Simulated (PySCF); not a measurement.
**C₄H₆F₂O: core binding energies at several levels of theory**

Aim: compute the core binding energies of C₄H₆F₂O (`C[C@]1(C(F)F)CO1`) at several levels, and see how far they spread and what each costs.

Computed with PySCF 2.14.0, with density-fitted response routines of our own, on a single molecule in the gas phase. Atoms are numbered from 0 throughout.

### Step 1. The starting structure

13 atoms, charge 0, multiplicity 1; geometry from: GFN2-xTB. The atoms were then displaced at random by about 0.01 Å, so the start is not that level's minimum.

Bonds of the start (Å): C0–C1 1.51, C1–C2 1.51, C2–F3 1.38, C2–F4 1.36, C1–C5 1.48, C5–O6 1.40, O6–C1 1.39, C0–H7 1.10, C0–H8 1.09, C0–H9 1.06, C2–H10 1.10, C5–H11 1.08, C5–H12 1.07.

### Step 2. Optimising the geometry at PBE0-D3(BJ)/def2-SVP

The job: settings as JSON, then the geometry in Å.

```
{"job": {"xc": "PBE0", "basis": "def2-SVP", "d3": "d3bj", "grid": 1, "shake": 0.01, "kind": "geom"}, "charge": 0, "multiplicity": 1}
C     -0.980190    -1.040050     0.343770
C     -0.111100     0.072370    -0.196360
C      1.359140    -0.260150    -0.216780
F      1.922360    -0.177350     1.045280
F      1.598560    -1.531770    -0.630780
C     -0.460380     1.501500    -0.063070
O     -0.530140     0.826520    -1.288240
H     -2.023780    -0.695410     0.281580
H     -0.737250    -1.223920     1.391940
H     -0.877530    -1.920640    -0.242700
H      1.945560     0.416320    -0.848620
H     -1.396420     1.762190     0.402850
H      0.297010     2.253500     0.010810
```

Started as:

```sh
$ OMP_NUM_THREADS=1 python probes_run.py task.json out
```

The driver reads the jobs from task.json and runs them one after another.

Log:

```text
step   0  E = -430.13502587  max force = 0.035878
step   1  E = -430.13960598  max force = 0.012412
step   2  E = -430.14012958  max force = 0.005205
step   3  E = -430.14026413  max force = 0.001960
step   4  E = -430.14029933  max force = 0.001228
step   5  E = -430.14032520  max force = 0.001617
step   6  E = -430.14034942  max force = 0.001967
step   7  E = -430.14036630  max force = 0.001188
step   8  E = -430.14036929  max force = 0.000707
step   9  E = -430.14036830  max force = 0.000673
step  10  E = -430.14036752  max force = 0.000713
step  11  E = -430.14036859  max force = 0.000309
optimisation converged
```

Run time: 80 s. Hardware: 1 thread of Arm Neoverse V1, shared host; peak memory 0.51 GiB.

The steps of the relaxation:

| step | energy from step 0 (eV) | largest force component (eV/Å) |
| --- | --- | --- |
| 0 | 0.0000 | 1.8449 |
| 1 | -0.1246 | 0.6383 |
| 2 | -0.1389 | 0.2677 |
| 3 | -0.1425 | 0.1008 |
| 4 | -0.1435 | 0.0631 |
| 5 | -0.1442 | 0.0831 |
| 6 | -0.1449 | 0.1011 |
| 7 | -0.1453 | 0.0611 |
| 8 | -0.1454 | 0.0364 |
| 9 | -0.1454 | 0.0346 |
| 10 | -0.1454 | 0.0367 |
| 11 | -0.1454 | 0.0159 |

Close pairs (by a distance rule), those that changed most:

| bond | before (Å) | after (Å) | change (Å) |
| --- | --- | --- | --- |
| C0–H9 | 1.063 | 1.099 | +0.036 |
| C2–F3 | 1.385 | 1.352 | -0.032 |
| C5–H12 | 1.070 | 1.098 | +0.028 |
| C1–O6 | 1.392 | 1.413 | +0.021 |
| C5–H11 | 1.078 | 1.097 | +0.019 |
| C1–C5 | 1.477 | 1.464 | -0.013 |
| C0–C1 | 1.511 | 1.501 | -0.011 |
| C5–O6 | 1.401 | 1.410 | +0.010 |

The final coordinates are the input of the step that follows.

| at the end point | value |
| --- | --- |
| point group (found at 0.08 Å tolerance) | C1 |
| rotational constants (GHz, main isotopes) | 4.008, 2.089, 2.048 |
| dipole moment (D) | 2.01 |

### Step 3. Core holes by ΔSCF: SCAN, X2C

The job: settings as JSON, then the geometry in Å.

```
{"job": {"kind": "xps"}, "charge": 0, "multiplicity": 1}
C     -1.101564    -0.905201     0.288955
C     -0.075376     0.098584    -0.148330
C      1.346830    -0.400202    -0.189061
F      1.755008    -0.727302     1.058064
F      1.427014    -1.515557    -0.946544
C     -0.276631     1.540369     0.006021
O     -0.399701     0.917150    -1.253322
H     -2.102402    -0.453804     0.280601
H     -0.875024    -1.264465     1.303189
H     -1.095547    -1.767154    -0.393192
H      2.029988     0.358554    -0.608602
H     -1.210341     1.892340     0.461987
H      0.583633     2.212024     0.127851
```

Level: delta-SCF UKS SCAN, pcX-2 on the ionised atom, pcseg-1 elsewhere, spin-free X2C.

Log:

```text
ground state, core basis on atom 0 (C), 159 functions
  cycle   1  E = -430.86211390  |g| = 7.72e-01
  cycle   2  E = -430.63113764  |g| = 1.37e+00
  cycle   3  E = -430.96502936  |g| = 1.68e-01
  cycle   4  E = -430.97011044  |g| = 6.94e-02
  cycle   5  E = -430.97096705  |g| = 2.02e-02
  cycle   6  E = -430.97103953  |g| = 5.57e-03
  cycle   7  E = -430.97104488  |g| = 1.44e-03
  cycle   8  E = -430.97104708  |g| = 5.75e-04
  cycle   9  E = -430.97104679  |g| = 1.78e-04
  E(ground) = -430.97697009 Eh
hole in C 1s of atom 0
  cycle   1  E = -419.71601551  |g| = 1.50e+00
  cycle   2  E = -419.10669144  |g| = 1.78e+00
  cycle   3  E = -420.20263477  |g| = 4.12e-01
  cycle   4  E = -420.22266714  |g| = 3.48e-01
  cycle   5  E = -420.26858928  |g| = 5.74e-02
  cycle   6  E = -420.26954017  |g| = 2.57e-02
  cycle   7  E = -420.26981427  |g| = 7.97e-03
  cycle   8  E = -420.26983765  |g| = 4.26e-03
  cycle   9  E = -420.26984619  |g| = 1.45e-03
  cycle  10  E = -420.26984716  |g| = 8.44e-04
  cycle  11  E = -420.26984762  |g| = 2.18e-04
  E(ion) = -420.27502854 Eh   <S^2> = 0.7672   hole on atom = 1.000   binding energy = 291.215 eV
ground state, core basis on atom 1 (C), 159 functions
  cycle   1  E = -430.97640427  |g| = 6.06e-02
  cycle   2  E = -430.97639299  |g| = 2.38e-02
  cycle   3  E = -430.97644752  |g| = 1.88e-02
  cycle   4  E = -430.97652892  |g| = 4.78e-03
  cycle   5  E = -430.97653369  |g| = 1.06e-03
  cycle   6  E = -430.97653600  |g| = 2.11e-04
  E(ground) = -430.98268619 Eh
hole in C 1s of atom 1
  cycle   1  E = -419.65178084  |g| = 1.52e+00
  cycle   2  E = -418.41088861  |g| = 2.27e+00
  cycle   3  E = -420.11762255  |g| = 5.17e-01
  cycle   4  E = -420.16959921  |g| = 3.56e-01
  cycle   5  E = -420.21393063  |g| = 8.84e-02
  cycle   6  E = -420.21653499  |g| = 3.91e-02
  cycle   7  E = -420.21708048  |g| = 9.73e-03
  cycle   8  E = -420.21711783  |g| = 4.93e-03
  cycle   9  E = -420.21713088  |g| = 1.94e-03
  cycle  10  E = -420.21713586  |g| = 1.19e-03
  cycle  11  E = -420.21713546  |g| = 6.17e-04
  cycle  12  E = -420.21713721  |g| = 2.45e-04
  E(ion) = -420.22234988 Eh   <S^2> = 0.7746   hole on atom = 1.000   binding energy = 292.804 eV
ground state, core basis on atom 2 (C), 159 functions
  cycle   1  E = -430.97932632  |g| = 6.09e-02
  cycle   2  E = -430.97923605  |g| = 3.38e-02
  cycle   3  E = -430.97924523  |g| = 3.31e-02
  cycle   4  E = -430.97943364  |g| = 4.75e-03
  cycle   5  E = -430.97943766  |g| = 1.54e-03
  cycle   6  E = -430.97943809  |g| = 3.32e-04
  E(ground) = -430.98466440 Eh
hole in C 1s of atom 2
  cycle   1  E = -419.56674364  |g| = 1.50e+00
  cycle   2  E = -413.75228410  |g| = 3.51e+00
  cycle   3  E = -419.58014321  |g| = 1.14e+00
  cycle   4  E = -420.00883630  |g| = 5.27e-01
  cycle   5  E = -420.09708830  |g| = 1.65e-01
  cycle   6  E = -420.10498977  |g| = 8.72e-02
  cycle   7  E = -420.10774554  |g| = 2.76e-02
  cycle   8  E = -420.10799755  |g| = 6.79e-03
  cycle   9  E = -420.10802100  |g| = 2.58e-03
  cycle  10  E = -420.10802372  |g| = 1.80e-03
  cycle  11  E = -420.10802587  |g| = 7.40e-04
  cycle  12  E = -420.10802642  |g| = 3.99e-04
  E(ion) = -420.11515398 Eh   <S^2> = 0.7715   hole on atom = 1.000   binding energy = 295.774 eV
ground state, core basis on atom 3 (F), 159 functions
  cycle   1  E = -431.01575735  |g| = 1.18e-01
  cycle   2  E = -431.01537818  |g| = 6.63e-02
  cycle   3  E = -431.01539741  |g| = 6.57e-02
  cycle   4  E = -431.01597098  |g| = 5.98e-03
  cycle   5  E = -431.01597412  |g| = 1.22e-03
  cycle   6  E = -431.01597674  |g| = 4.02e-04
  E(ground) = -431.02387923 Eh
hole in F 1s of atom 3
  cycle   1  E = -404.64274916  |g| = 2.58e+00
  cycle   2  E = -403.32194932  |g| = 2.66e+00
  cycle   3  E = -404.81498750  |g| = 1.28e+00
  cycle   4  E = -405.45854310  |g| = 4.44e-01
  cycle   5  E = -405.51099598  |g| = 2.03e-01
  cycle   6  E = -405.52682248  |g| = 5.21e-02
  cycle   7  E = -405.52794873  |g| = 1.00e-02
  cycle   8  E = -405.52798095  |g| = 5.04e-03
  cycle   9  E = -405.52798862  |g| = 1.81e-03
  cycle  10  E = -405.52798941  |g| = 4.85e-04
  E(ion) = -405.54261224 Eh   <S^2> = 0.7571   hole on atom = 1.000   binding energy = 693.381 eV
ground state, core basis on atom 4 (F), 159 functions
  cycle   1  E = -431.01522842  |g| = 1.39e-01
  cycle   2  E = -431.01295735  |g| = 1.46e-01
  cycle   3  E = -431.01574440  |g| = 5.61e-02
  cycle   4  E = -431.01622120  |g| = 8.68e-03
  cycle   5  E = -431.01623217  |g| = 1.51e-03
  cycle   6  E = -431.01623327  |g| = 5.51e-04
  cycle   7  E = -431.01623252  |g| = 1.02e-04
  E(ground) = -431.02401510 Eh
hole in F 1s of atom 4
  cycle   1  E = -404.64653909  |g| = 2.58e+00
  cycle   2  E = -404.27236168  |g| = 2.29e+00
  cycle   3  E = -405.37758345  |g| = 6.14e-01
  cycle   4  E = -405.46238352  |g| = 4.27e-01
  cycle   5  E = -405.52872369  |g| = 8.77e-02
  cycle   6  E = -405.53080319  |g| = 4.14e-02
  cycle   7  E = -405.53151276  |g| = 8.57e-03
  cycle   8  E = -405.53153023  |g| = 5.22e-03
  cycle   9  E = -405.53154095  |g| = 1.11e-03
  cycle  10  E = -405.53154077  |g| = 5.00e-04
  cycle  11  E = -405.53154044  |g| = 1.31e-04
  E(ion) = -405.54586192 Eh   <S^2> = 0.7571   hole on atom = 1.000   binding energy = 693.296 eV
ground state, core basis on atom 5 (C), 159 functions
  cycle   1  E = -430.97386660  |g| = 9.36e-02
  cycle   2  E = -430.97218261  |g| = 1.28e-01
  cycle   3  E = -430.97465530  |g| = 2.09e-02
  cycle   4  E = -430.97471600  |g| = 8.34e-03
  cycle   5  E = -430.97472845  |g| = 2.01e-03
  cycle   6  E = -430.97472818  |g| = 4.41e-04
  E(ground) = -430.98058301 Eh
hole in C 1s of atom 5
  cycle   1  E = -419.66160517  |g| = 1.51e+00
  cycle   2  E = -418.72185914  |g| = 2.03e+00
  cycle   3  E = -420.12788536  |g| = 4.94e-01
  cycle   4  E = -420.17209733  |g| = 3.58e-01
  cycle   5  E = -420.21891586  |g| = 7.99e-02
  cycle   6  E = -420.22122647  |g| = 2.60e-02
  cycle   7  E = -420.22152531  |g| = 6.54e-03
  cycle   8  E = -420.22154686  |g| = 3.44e-03
  cycle   9  E = -420.22155499  |g| = 1.65e-03
  cycle  10  E = -420.22155919  |g| = 1.23e-03
  cycle  11  E = -420.22155882  |g| = 4.17e-04
  E(ion) = -420.22633698 Eh   <S^2> = 0.7729   hole on atom = 1.000   binding energy = 292.638 eV
ground state, core basis on atom 6 (O), 159 functions
  cycle   1  E = -431.00237822  |g| = 9.48e-02
  cycle   2  E = -431.00201188  |g| = 5.37e-02
  cycle   3  E = -431.00179399  |g| = 6.48e-02
  cycle   4  E = -431.00252427  |g| = 6.24e-03
  cycle   5  E = -431.00253579  |g| = 9.68e-04
  cycle   6  E = -431.00253408  |g| = 2.90e-04
  E(ground) = -431.00661379 Eh
hole in O 1s of atom 6
  cycle   1  E = -410.37155132  |g| = 2.22e+00
  cycle   2  E = -409.58279693  |g| = 2.40e+00
  cycle   3  E = -411.09442947  |g| = 5.59e-01
  cycle   4  E = -411.16502771  |g| = 3.02e-01
  cycle   5  E = -411.19415392  |g| = 1.12e-01
  cycle   6  E = -411.19801344  |g| = 2.43e-02
  cycle   7  E = -411.19822960  |g| = 8.91e-03
  cycle   8  E = -411.19825402  |g| = 4.12e-03
  cycle   9  E = -411.19825967  |g| = 1.18e-03
  cycle  10  E = -411.19825958  |g| = 3.93e-04
  E(ion) = -411.20271940 Eh   <S^2> = 0.7650   hole on atom = 1.000   binding energy = 538.891 eV
```

Run time: 63 s. Hardware: 1 thread of Arm Neoverse V1, shared host; peak memory 0.59 GiB.

The holes in one table. −ε is the ground-state orbital energy:

| hole | stands for | environment | ΔSCF (eV) | −ε (eV) | ⟨S²⟩ |
| --- | --- | --- | --- | --- | --- |
| C1s on C0 | C0 | methyl carbon | 291.21 | 273.9 | 0.767 |
| C1s on C1 | C1 | epoxide ring carbon | 292.80 | 275.8 | 0.775 |
| C1s on C2 | C2 | sp3 CH bonded to 2 F | 295.77 | 278.2 | 0.771 |
| F1s on F3 | F3 | fluorine of a CF2 group | 693.38 | 667.3 | 0.757 |
| F1s on F4 | F4 | fluorine of a CF2 group | 693.30 | 667.2 | 0.757 |
| C1s on C5 | C5 | epoxide ring carbon | 292.64 | 275.5 | 0.773 |
| O1s on O6 | O6 | ether oxygen | 538.89 | 517.4 | 0.765 |

### Step 4. Core holes by ΔSCF: B3LYP, X2C

Settings changed since step 3:

```diff
@@ -1,2 +1,2 @@
-{"job": {"kind": "xps"}, "charge": 0, "multiplicity": 1}
+{"job": {"kind": "xps", "xc": "B3LYP"}, "charge": 0, "multiplicity": 1}
 C     -1.101564    -0.905201     0.288955
```

With the program's defaults for keys left out, this is: delta-SCF UKS B3LYP, pcX-2 on the ionised atom, pcseg-1 elsewhere, spin-free X2C.

Log:

```text
ground state, core basis on atom 0 (C), 159 functions
  cycle   1  E = -430.99482973  |g| = 8.25e-01
  cycle   2  E = -430.78360408  |g| = 1.37e+00
  cycle   3  E = -431.11671309  |g| = 1.31e-01
  cycle   4  E = -431.11946354  |g| = 6.24e-02
  cycle   5  E = -431.12016957  |g| = 1.28e-02
  cycle   6  E = -431.12019784  |g| = 4.48e-03
  cycle   7  E = -431.12020095  |g| = 5.28e-04
  cycle   8  E = -431.12020123  |g| = 2.06e-04
  E(ground) = -431.12076958 Eh
hole in C 1s of atom 0
  cycle   1  E = -419.86886406  |g| = 1.51e+00
  cycle   2  E = -419.42132113  |g| = 1.69e+00
  cycle   3  E = -420.37502544  |g| = 3.16e-01
  cycle   4  E = -420.39349763  |g| = 2.36e-01
  cycle   5  E = -420.41411521  |g| = 3.21e-02
  cycle   6  E = -420.41447354  |g| = 1.22e-02
  cycle   7  E = -420.41454138  |g| = 2.84e-03
  cycle   8  E = -420.41454525  |g| = 1.42e-03
  cycle   9  E = -420.41454551  |g| = 5.99e-04
  cycle  10  E = -420.41454684  |g| = 3.20e-04
  E(ion) = -420.41513207 Eh   <S^2> = 0.7594   hole on atom = 1.000   binding energy = 291.315 eV
ground state, core basis on atom 1 (C), 159 functions
  cycle   1  E = -431.12426534  |g| = 4.58e-02
  cycle   2  E = -431.12419488  |g| = 2.91e-02
  cycle   3  E = -431.12430298  |g| = 1.86e-02
  cycle   4  E = -431.12436927  |g| = 4.84e-03
  cycle   5  E = -431.12437337  |g| = 6.21e-04
  cycle   6  E = -431.12437356  |g| = 1.63e-04
  E(ground) = -431.12501412 Eh
hole in C 1s of atom 1
  cycle   1  E = -419.80355363  |g| = 1.53e+00
  cycle   2  E = -418.84726522  |g| = 2.12e+00
  cycle   3  E = -420.29258453  |g| = 4.28e-01
  cycle   4  E = -420.33169198  |g| = 2.81e-01
  cycle   5  E = -420.35947178  |g| = 5.44e-02
  cycle   6  E = -420.36054548  |g| = 1.98e-02
  cycle   7  E = -420.36069234  |g| = 4.06e-03
  cycle   8  E = -420.36070067  |g| = 1.93e-03
  cycle   9  E = -420.36070346  |g| = 7.83e-04
  cycle  10  E = -420.36070497  |g| = 3.30e-04
  E(ion) = -420.36139163 Eh   <S^2> = 0.7622   hole on atom = 1.000   binding energy = 292.893 eV
ground state, core basis on atom 2 (C), 159 functions
  cycle   1  E = -431.12765334  |g| = 5.13e-02
  cycle   2  E = -431.12755014  |g| = 4.07e-02
  cycle   3  E = -431.12781215  |g| = 1.54e-02
  cycle   4  E = -431.12784891  |g| = 3.79e-03
  cycle   5  E = -431.12785118  |g| = 4.26e-04
  E(ground) = -431.12809482 Eh
hole in C 1s of atom 2
  cycle   1  E = -419.71894563  |g| = 1.51e+00
  cycle   2  E = -417.13477046  |g| = 2.74e+00
  cycle   3  E = -420.02125390  |g| = 7.49e-01
  cycle   4  E = -420.18853528  |g| = 4.26e-01
  cycle   5  E = -420.24958118  |g| = 1.10e-01
  cycle   6  E = -420.25376047  |g| = 3.94e-02
  cycle   7  E = -420.25440092  |g| = 1.10e-02
  cycle   8  E = -420.25443996  |g| = 3.72e-03
  cycle   9  E = -420.25444744  |g| = 1.36e-03
  cycle  10  E = -420.25444804  |g| = 8.37e-04
  cycle  11  E = -420.25444823  |g| = 2.14e-04
  E(ion) = -420.25465613 Eh   <S^2> = 0.7614   hole on atom = 1.000   binding energy = 295.881 eV
ground state, core basis on atom 3 (F), 159 functions
  cycle   1  E = -431.17031243  |g| = 8.44e-02
  cycle   2  E = -431.17007237  |g| = 5.53e-02
  cycle   3  E = -431.17029375  |g| = 3.80e-02
  cycle   4  E = -431.17049215  |g| = 1.79e-03
  cycle   5  E = -431.17049133  |g| = 7.35e-04
  cycle   6  E = -431.17049333  |g| = 1.02e-04
  E(ground) = -431.17108175 Eh
hole in F 1s of atom 3
  cycle   1  E = -404.80761910  |g| = 2.60e+00
  cycle   2  E = -404.43593059  |g| = 2.33e+00
  cycle   3  E = -405.48087702  |g| = 7.52e-01
  cycle   4  E = -405.61190494  |g| = 4.89e-01
  cycle   5  E = -405.69775928  |g| = 8.46e-02
  cycle   6  E = -405.70009332  |g| = 3.62e-02
  cycle   7  E = -405.70060424  |g| = 8.16e-03
  cycle   8  E = -405.70062328  |g| = 2.20e-03
  cycle   9  E = -405.70062692  |g| = 4.50e-04
  E(ion) = -405.70110289 Eh   <S^2> = 0.7549   hole on atom = 1.000   binding energy = 693.073 eV
ground state, core basis on atom 4 (F), 159 functions
  cycle   1  E = -431.17010596  |g| = 9.47e-02
  cycle   2  E = -431.16942348  |g| = 8.73e-02
  cycle   3  E = -431.17040726  |g| = 3.32e-02
  cycle   4  E = -431.17057140  |g| = 3.47e-03
  cycle   5  E = -431.17057367  |g| = 9.78e-04
  cycle   6  E = -431.17057392  |g| = 2.07e-04
  E(ground) = -431.17116365 Eh
hole in F 1s of atom 4
  cycle   1  E = -404.81078015  |g| = 2.60e+00
  cycle   2  E = -404.69515193  |g| = 2.19e+00
  cycle   3  E = -405.63931229  |g| = 4.36e-01
  cycle   4  E = -405.66568390  |g| = 3.27e-01
  cycle   5  E = -405.70354314  |g| = 4.08e-02
  cycle   6  E = -405.70398677  |g| = 1.88e-02
  cycle   7  E = -405.70414221  |g| = 1.83e-03
  cycle   8  E = -405.70414219  |g| = 1.43e-03
  cycle   9  E = -405.70414293  |g| = 3.37e-04
  E(ion) = -405.70447055 Eh   <S^2> = 0.7548   hole on atom = 1.000   binding energy = 692.984 eV
ground state, core basis on atom 5 (C), 159 functions
  cycle   1  E = -431.12273531  |g| = 6.53e-02
  cycle   2  E = -431.12217853  |g| = 7.81e-02
  cycle   3  E = -431.12313728  |g| = 1.34e-02
  cycle   4  E = -431.12316072  |g| = 6.43e-03
  cycle   5  E = -431.12316860  |g| = 7.94e-04
  cycle   6  E = -431.12316807  |g| = 2.35e-04
  E(ground) = -431.12364938 Eh
hole in C 1s of atom 5
  cycle   1  E = -419.81231422  |g| = 1.51e+00
  cycle   2  E = -419.10512420  |g| = 1.91e+00
  cycle   3  E = -420.29995285  |g| = 4.13e-01
  cycle   4  E = -420.33483420  |g| = 2.81e-01
  cycle   5  E = -420.36371141  |g| = 4.66e-02
  cycle   6  E = -420.36453627  |g| = 1.46e-02
  cycle   7  E = -420.36464082  |g| = 2.97e-03
  cycle   8  E = -420.36464639  |g| = 1.62e-03
  cycle   9  E = -420.36464886  |g| = 7.91e-04
  cycle  10  E = -420.36464907  |g| = 3.69e-04
  E(ion) = -420.36519598 Eh   <S^2> = 0.7621   hole on atom = 1.000   binding energy = 292.752 eV
ground state, core basis on atom 6 (O), 159 functions
  cycle   1  E = -431.14995262  |g| = 6.76e-02
  cycle   2  E = -431.14975972  |g| = 4.21e-02
  cycle   3  E = -431.14979972  |g| = 3.92e-02
  cycle   4  E = -431.15005887  |g| = 2.34e-03
  cycle   5  E = -431.15005967  |g| = 7.56e-04
  cycle   6  E = -431.15005903  |g| = 7.85e-05
  E(ground) = -431.15071065 Eh
hole in O 1s of atom 6
  cycle   1  E = -410.53095734  |g| = 2.23e+00
  cycle   2  E = -409.92710363  |g| = 2.34e+00
  cycle   3  E = -411.29704775  |g| = 4.21e-01
  cycle   4  E = -411.34155804  |g| = 1.73e-01
  cycle   5  E = -411.35136414  |g| = 6.26e-02
  cycle   6  E = -411.35255493  |g| = 1.27e-02
  cycle   7  E = -411.35261907  |g| = 2.77e-03
  cycle   8  E = -411.35262324  |g| = 1.11e-03
  cycle   9  E = -411.35262279  |g| = 5.72e-04
  cycle  10  E = -411.35262310  |g| = 2.16e-04
  E(ion) = -411.35334536 Eh   <S^2> = 0.7589   hole on atom = 1.000   binding energy = 538.714 eV
```

It took 71 s on 1 thread of Arm Neoverse V1, shared host; peak memory 0.64 GiB.

The holes in one table. −ε is the ground-state orbital energy:

| hole | stands for | environment | ΔSCF (eV) | −ε (eV) | ⟨S²⟩ |
| --- | --- | --- | --- | --- | --- |
| C1s on C0 | C0 | methyl carbon | 291.32 | 277.3 | 0.759 |
| C1s on C1 | C1 | epoxide ring carbon | 292.89 | 279.1 | 0.762 |
| C1s on C2 | C2 | sp3 CH bonded to 2 F | 295.88 | 281.6 | 0.761 |
| F1s on F3 | F3 | fluorine of a CF2 group | 693.07 | 672.7 | 0.755 |
| F1s on F4 | F4 | fluorine of a CF2 group | 692.98 | 672.6 | 0.755 |
| C1s on C5 | C5 | epoxide ring carbon | 292.75 | 278.9 | 0.762 |
| O1s on O6 | O6 | ether oxygen | 538.71 | 521.7 | 0.759 |

[end of part 1 of 4]
